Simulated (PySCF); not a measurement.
**A workflow on CuCOF (SMILES [O+]#[C-]->[Cu][F])**

Wanted: a structure relaxation (HFLYP/6-31G*), then the energy (MP2/cc-pwCVTZ), then the charge distribution (BLYP/pc-2) of CuCOF. Input form: a Python script.

The calculation is run with PySCF 2.14.0.

1 further run of the same task is left out (for a faulty analytic Hessian).

### 1 Starting point

CuCOF: 4 atoms, total charge 0, spin state singlet. SMILES: `[O+]#[C-]->[Cu][F]`. All atoms were displaced at random from a relaxed shape. The run starts from this shape.

Bond lengths: Cu1–C2 1.671 Å, C2–O3 1.075 Å, Cu1–F4 1.769 Å. Angles: Cu1–C2–O3 173.2°, C2–Cu1–F4 171.5°.

### 2 A geometry optimisation at HFLYP/6-31G(d) (Cartesian functions) (run 1)

calc.py reads:

```python
# Cu(CO)F
from pyscf import gto, dft
from pyscf.geomopt.geometric_solver import kernel as optimise

system = gto.M(
    atom='Cu 0.069348 0.028508 -0.613761; C -0.018675 0.089504 1.054178; O -0.030411 0.009240 2.126284; F -0.054081 0.112964 -2.376892',
    basis='6-31g*',
    cart=True,
    verbose=4,
    max_memory=1860,
)

mf = dft.RKS(system, xc='hflyp')
mf.max_cycle = 100
converged, mol_eq = optimise(mf, maxsteps=100, convergence_set='GAU_TIGHT')
print('converged:', converged)
print(mol_eq.tostring())

mf.reset(mol_eq)
system = mol_eq
mf.kernel()
if not mf.converged:
    mf = mf.newton().run(mf.mo_coeff, mf.mo_occ)
e_tot = mf.e_tot
print('E = %.10f Eh' % e_tot)
```

Command:

```bash
$ OMP_NUM_THREADS=1 python calc.py
```

What it wrote:

```text
PySCF version 2.14.0

[... 46 lines left out ...]
> Convergence Criteria:
[... 82 lines left out ...]
converged SCF energy = -1853.06213518746
[... 165 lines left out ...]
converged SCF energy = -1853.07136746046
[... 241 lines left out ...]
converged SCF energy = -1853.07173039046
[... 233 lines left out ...]
converged SCF energy = -1853.07175576777
[... 229 lines left out ...]
converged SCF energy = -1853.07175851794
[... 211 lines left out ...]
converged SCF energy = -1853.07175875111
[... 80 lines left out ...]
converged SCF energy = -1853.07175875118
E = -1853.0717587512 Eh
```

It took 2.5 min on 1 thread of Intel Xeon 6975P-C (Granite Rapids), shared host; peak memory 0.79 GiB.

The path in brief:

| step | energy from the first frame kept (eV) | largest force (eV/Å) |
| --- | --- | --- |
| 0 | 0.0000 | 4.5615 |
| 1 | -0.2242 | 1.1600 |
| 2 | -0.2512 | 0.5763 |
| 3 | -0.2584 | 0.2325 |
| 4 | -0.2602 | 0.1150 |
| 5 | -0.2611 | 0.1526 |
| 6 | -0.2616 | 0.1184 |
| 7 | -0.2618 | 0.0358 |
| 8 | -0.2618 | 0.0101 |
| 9 | -0.2618 | 0.0307 |
| 10 | -0.2618 | 0.0450 |
| 11 | -0.2619 | 0.0312 |
| 12 | -0.2619 | 0.0088 |
| 13 | -0.2619 | 0.0006 |
| 14 | -0.2619 | 0.0003 |

After the run. Bond lengths: Cu1–C2 1.795 Å, C2–O3 1.099 Å, Cu1–F4 1.712 Å. Angles: Cu1–C2–O3 180.0°, C2–Cu1–F4 180.0°.

### 3 A single-point energy at MP2/cc-pwCVTZ (density fitting) (run 3)

start.xyz reads:

```xyz
4
CCuFO
Cu    -0.008207     0.070420    -0.695572
C     -0.009473     0.043076     1.099264
O     -0.009946     0.026283     2.198037
F     -0.006875     0.096351    -2.407862
```

run.py reads:

```python
from pyscf import gto, mp
from pyscf import df

mol = gto.M(
    atom='start.xyz',
    basis='cc-pwcvtz',
    max_memory=1860,
    verbose=4,
)

mf = mol.RHF()
mf = mf.density_fit(auxbasis=df.aug_etb(mol, beta=2.0))
mf.kernel()
if not mf.converged:
    mf = mf.newton().run(mf.mo_coeff, mf.mo_occ)

pt = mp.MP2(mf, frozen=8).run()
etot = pt.e_tot
print('E = %.10f Eh' % etot)
```

Command:

```bash
$ OMP_NUM_THREADS=1 python run.py
```

What it wrote:

```text
PySCF version 2.14.0

[... 87 lines left out ...]
converged SCF energy = -1851.25074221474
[... 1 line left out ...]
******** <class 'pyscf.mp.dfmp2.DFRMP2'> ********
nocc = 18, nmo = 223
frozen orbitals 8
E(DFRMP2) = -1852.9631339466  E_corr = -1.7123917318575
E(SCS-DFRMP2) = -1852.84533529041  E_corr = -1.594593075665
E_corr(same-spin) = -0.5310888491123
E_corr(oppo-spin) = -1.1813028827452
E = -1852.9631339466 Eh
```

Wall time 7.8 s (1 thread of Intel Xeon 6975P-C (Granite Rapids), shared host); peak memory 0.56 GiB.

### 4 Energy and one-electron properties at BLYP/pc-2 (density fitting with def2-universal-jkfit) (run 4)

mol.xyz reads:

```xyz
4

Cu    -0.008207     0.070420    -0.695572
C     -0.009473     0.043076     1.099264
O     -0.009946     0.026283     2.198037
F     -0.006875     0.096351    -2.407862
```

input.py reads:

```python
# Cu(CO)F
import numpy
from pyscf import gto, scf, dft, lo

mol = gto.Mole()
mol.atom = 'mol.xyz'
mol.charge = 0
mol.verbose = 4
mol.max_memory = 1860
mol.basis = 'pc-2'
mol.build()

ks = dft.RKS(mol)
ks.xc = 'blyp'
ks = ks.density_fit(auxbasis='def2-universal-jkfit')
ks.max_cycle = 100
ks = ks.newton()
ks.kernel()

energy = ks.e_tot
print(f'total energy: {energy:.8f} hartree')
dip = ks.dip_moment()
pop, q = ks.mulliken_pop()
quad = ks.quad_moment()
occ = ks.mo_coeff[:, ks.mo_occ > 0]
iaos = lo.vec_lowdin(lo.iao.iao(mol, occ), ks.get_ovlp())
c = iaos.T @ ks.get_ovlp() @ occ
pop_iao, q_iao = scf.hf.mulliken_pop(lo.iao.reference_mol(mol), (c * ks.mo_occ[ks.mo_occ > 0]) @ c.T, numpy.eye(c.shape[0]), verbose=0)
print('IAO charges', numpy.round(q_iao, 4))
```

Command:

```bash
$ OMP_NUM_THREADS=1 python input.py
```

What it wrote:

```text
PySCF version 2.14.0

[... 77 lines left out ...]
converged SCF energy = -1853.98416768677
total energy: -1853.98416769 hartree
Dipole moment(X, Y, Z, Debye): -0.00317, -0.06053,  3.99565
[... 154 lines left out ...]
IAO charges [ 0.7929  0.0913 -0.1448 -0.7394]
```

Wall time 65 s (1 thread of Intel Xeon 6975P-C (Granite Rapids), shared host); peak memory 0.47 GiB.

Atomic charges (e):

| atom | Mulliken | IAO |
| --- | --- | --- |
| Cu1 | +0.520 | +0.793 |
| C2 | +0.109 | +0.091 |
| O3 | -0.043 | -0.145 |
| F4 | -0.585 | -0.739 |

### 5 What came out

```
                                                         quantity           value
                     run 1, HFLYP/6-31G*: total energy at the end  -1853.07176 Eh
                               run 1, HFLYP/6-31G*: dipole moment          5.41 D
                                 run 1, HFLYP/6-31G*: HOMO energy       -11.79 eV
                                 run 1, HFLYP/6-31G*: LUMO energy         0.77 eV
                               run 1, HFLYP/6-31G*: HOMO–LUMO gap        12.56 eV
                               run 3, MP2/cc-pwCVTZ: total energy  -1852.96313 Eh
       run 3, MP2/cc-pwCVTZ: dipole moment (Hartree–Fock density)          5.84 D
        run 3, MP2/cc-pwCVTZ: HOMO energy (Hartree–Fock orbitals)       -11.94 eV
        run 3, MP2/cc-pwCVTZ: LUMO energy (Hartree–Fock orbitals)         1.28 eV
      run 3, MP2/cc-pwCVTZ: HOMO–LUMO gap (Hartree–Fock orbitals)        13.22 eV
run 3, MP2/cc-pwCVTZ: correlation energy (8 core orbitals frozen)     -1712.4 mEh
                                   run 4, BLYP/pc-2: total energy  -1853.98417 Eh
                                  run 4, BLYP/pc-2: dipole moment          4.00 D
                                    run 4, BLYP/pc-2: HOMO energy        -6.75 eV
                                    run 4, BLYP/pc-2: LUMO energy        -3.04 eV
                                  run 4, BLYP/pc-2: HOMO–LUMO gap         3.70 eV
```

The optimisation (run 1, HFLYP/6-31G*) took 14 steps and changed the energy by -0.262 eV. Mulliken charges (run 4, BLYP/pc-2) run from -0.59 on F4 to +0.52 on Cu1; they depend strongly on the basis.
